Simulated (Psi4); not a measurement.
# SnH2 (SMILES [H][Sn][H]) at PBE0/def2-TZVP (core potential, sweep point 8)

Aim: the vertical singlet–triplet gap of SnH2 at PBE0/def2-TZVP (core potential, sweep point 8), from 2 runs. The job is set up through a Python script.

The results are computed with Psi4 1.11.

4 further runs of the same task are left out: 4 set aside as unsound or not needed.

## 1. The system as given

SnH2 has 3 atoms, charge 0, and is taken as a singlet. SMILES: `[H][Sn][H]`. Geometry: a GFN2-xTB relaxation, a rough one for these elements and not checked as a minimum.

Bond lengths: Sn1–H2 1.800 Å, Sn1–H3 1.800 Å. Angles: H2–Sn1–H3 87.0°.

## 2. The energy at PBE0/def2-TZVP (core potential, sweep point 8)

File h2sn.py:

```python
import psi4

psi4.set_memory(1600000000)
psi4.set_num_threads(1)
psi4.core.set_output_file('h2sn.out', False)

geom = psi4.geometry("""
Sn     0.005160    -0.008860    -0.870070
H      1.236480    -0.017770     0.442810
H     -1.241640     0.026630     0.427260
symmetry c1
""")

options = {'puream': True, 'scf_type': 'pk', 'dft_radial_points': 250, 'dft_spherical_points': 1202}
psi4.set_options(options)

result = psi4.energy("pbe0/def2-TZVP")
print('E =', round(result, 9))
for k, v in sorted(psi4.core.scalar_variables().items()):
    print(f'{k:45s} {v:18.10f}')
```

Command:

```
python h2sn.py
```

h2sn.out:

```text
[...]
    !!!  WARNING: ECP capability is in beta. Please check occupations closely.  !!!
[...]
  Running in c1 symmetry.
[...]
  Nuclear repulsion =   13.150224996113383
[...]
  Multiplicity = 1
[...]
  Nalpha       = 12
  Nbeta        = 12
[...]
    Number of basis functions: 62
[...]
 WARNING: Atomic UHF is not converging! Try casting from a smaller basis or call Rob at CCMST.
   -------------------------
[...]
   @RKS iter   1:  -215.32047040696062   -1.16437e+00   9.05912e-03 ADIIS/DIIS
[...]
   @RKS iter   7:  -215.45759499090187   -1.24833e-08   5.80423e-07 DIIS
[...]
    Orbital Energies [Eh]
    ---------------------
    Doubly Occupied:
       1A     -5.143757     2A     -3.484974     3A     -3.471730
       4A     -3.468301     5A     -1.046520     6A     -1.042467
       7A     -1.039355     8A     -1.031290     9A     -1.027601
      10A     -0.485010    11A     -0.295942    12A     -0.247419
[...]
  @RKS Final Energy:  -215.45759499090187
   => Energetics <=
    Nuclear Repulsion Energy =             13.1502249961133835
    One-Electron Energy =                -403.6625618322179889
    Two-Electron Energy =                 189.3524904143483241
    DFT Exchange-Correlation Energy =     -14.2977485691455577
    Empirical Dispersion Energy =           0.0000000000000000
    VV10 Nonlocal Energy =                  0.0000000000000000
    Total Energy =                       -215.4575949909018675
[...]
 Multipole Moments:
 ------------------------------------------------------------------------------------
     Multipole            Electronic (a.u.)      Nuclear  (a.u.)        Total (a.u.)
 ------------------------------------------------------------------------------------
 L = 1.  Multiply by 2.5417464519 to convert [e a0] to [Debye]
 Dipole X            :         -0.0261818            0.0241694           -0.0020124
 Dipole Y            :         -4.3212725            3.9541868           -0.3670857
 Dipole Z            :          0.0000135            0.0000000            0.0000135
 Magnitude           :                                                    0.3670912
[...]
```

The script printed:

```text
E = -215.457594991
CURRENT ENERGY                                   -215.4575949909
CURRENT REFERENCE ENERGY                         -215.4575949909
DD SOLVATION ENERGY                                 0.0000000000
DFT FUNCTIONAL TOTAL ENERGY                      -215.4575949909
DFT TOTAL ENERGY                                 -215.4575949909
DFT VV10 ENERGY                                     0.0000000000
DFT XC ENERGY                                     -14.2977485691
GRID ELECTRONS ALPHA                               11.9999999994
GRID ELECTRONS BETA                                11.9999999994
GRID ELECTRONS TOTAL                               23.9999999987
NUCLEAR REPULSION ENERGY                           13.1502249961
ONE-ELECTRON ENERGY                              -403.6625618322
PCM POLARIZATION ENERGY                             0.0000000000
PE ENERGY                                           0.0000000000
SCF ITERATION ENERGY                             -215.4575949909
SCF ITERATIONS                                      7.0000000000
SCF TOTAL ENERGY                                 -215.4575949909
TWO-ELECTRON ENERGY                               189.3524904143
XC GRID RADIAL POINTS                             250.0000000000
XC GRID SPHERICAL POINTS                         1202.0000000000
XC GRID TOTAL POINTS                           856931.0000000000
```

Run time: 20 s. Hardware: 1 thread of AMD EPYC 7R13 (Zen 3), shared host; peak memory 1 GiB.

## 3. The triplet at the same level

File h2sn.py:

```python
import psi4

psi4.set_memory(1600000000)
psi4.set_num_threads(1)
psi4.core.set_output_file('run.log', False)

mol = psi4.geometry("""
0 3
Sn     0.005160    -0.008860    -0.870070
H      1.236480    -0.017770     0.442810
H     -1.241640     0.026630     0.427260
units angstrom
symmetry c1
""")

psi4.set_options({
    'basis': 'def2-TZVP',
    'reference': 'uks',
    'puream': True,
    'scf_type': 'pk',
    'dft_radial_points': 250,
    'dft_spherical_points': 1202,
    'maxiter': 100,
})

e = psi4.energy("pbe0")
print(f'pbe0 energy: {e:.10f} Eh')
```

Command:

```
python h2sn.py
```

run.log:

```text
[...]
    !!!  WARNING: ECP capability is in beta. Please check occupations closely.  !!!
[...]
  Running in c1 symmetry.
[...]
  Nuclear repulsion =   13.150224996113383
[...]
  Multiplicity = 3
[...]
  Nalpha       = 13
  Nbeta        = 11
[...]
    Number of basis functions: 62
[...]
 WARNING: Atomic UHF is not converging! Try casting from a smaller basis or call Rob at CCMST.
   -------------------------
[...]
   @UKS iter   1:  -215.25516806975295   -1.09907e+00   9.30176e-03 ADIIS/DIIS
[...]
   @UKS iter   8:  -215.39992574570468   -8.33087e-08   8.84838e-07 DIIS
[...]
   @S^2 Observed:                2.003282144E+00
[...]
    Orbital Energies [Eh]
    ---------------------
    Alpha Occupied:
       1A     -5.152315     2A     -3.485030     3A     -3.484364
       4A     -3.481387     5A     -1.049714     6A     -1.048954
       7A     -1.047716     8A     -1.044541     9A     -1.044419
      10A     -0.515533    11A     -0.325182    12A     -0.295730
      13A     -0.193066
    Alpha Virtual:
      14A     -0.015305    15A      0.024597    16A      0.090094
      17A      0.097351    18A      0.100785    19A      0.146453
      20A      0.151178    21A      0.153570    22A      0.159778
      23A      0.280817    24A      0.311889    25A      0.363234
[...]
  @UKS Final Energy:  -215.39992574570468
   => Energetics <=
    Nuclear Repulsion Energy =             13.1502249961133835
    One-Electron Energy =                -403.4157560666985773
    Two-Electron Energy =                 189.1446108910840280
    DFT Exchange-Correlation Energy =     -14.2790055662034909
    Empirical Dispersion Energy =           0.0000000000000000
    VV10 Nonlocal Energy =                  0.0000000000000000
    Total Energy =                       -215.3999257457046781
[...]
 Multipole Moments:
 ------------------------------------------------------------------------------------
     Multipole            Electronic (a.u.)      Nuclear  (a.u.)        Total (a.u.)
 ------------------------------------------------------------------------------------
 L = 1.  Multiply by 2.5417464519 to convert [e a0] to [Debye]
 Dipole X            :         -0.0266707            0.0241694           -0.0025013
 Dipole Y            :         -4.3783863            3.9541868           -0.4241995
 Dipole Z            :          0.0000005            0.0000000            0.0000005
 Magnitude           :                                                    0.4242069
[...]
```

The script printed:

```text
pbe0 energy: -215.3999257457 Eh
```

Run time: 27 s. Hardware: 1 thread of AMD EPYC 7R13 (Zen 3), shared host; peak memory 1 GiB.

## 4. Outcome

At PBE0/def2-TZVP (core potential, sweep point 8):

| quantity | value |
| --- | --- |
| singlet: total energy | -215.45759 Eh |
| singlet: dipole moment | 0.93 D |
| singlet: HOMO energy | -6.73 eV |
| singlet: LUMO energy | -2.99 eV |
| singlet: HOMO–LUMO gap | 3.74 eV |
| triplet: total energy | -215.39993 Eh |
| triplet: dipole moment | 1.08 D |
| triplet: HOMO energy (highest over α and β) | -5.25 eV |
| triplet: LUMO energy (lowest over α and β) | -4.68 eV |
| triplet: ⟨S²⟩ | 2.003 |
| vertical energy of the triplet above the singlet | 1.569 eV |

At this shape the triplet lies 1.57 eV (151 kJ/mol) above the singlet.
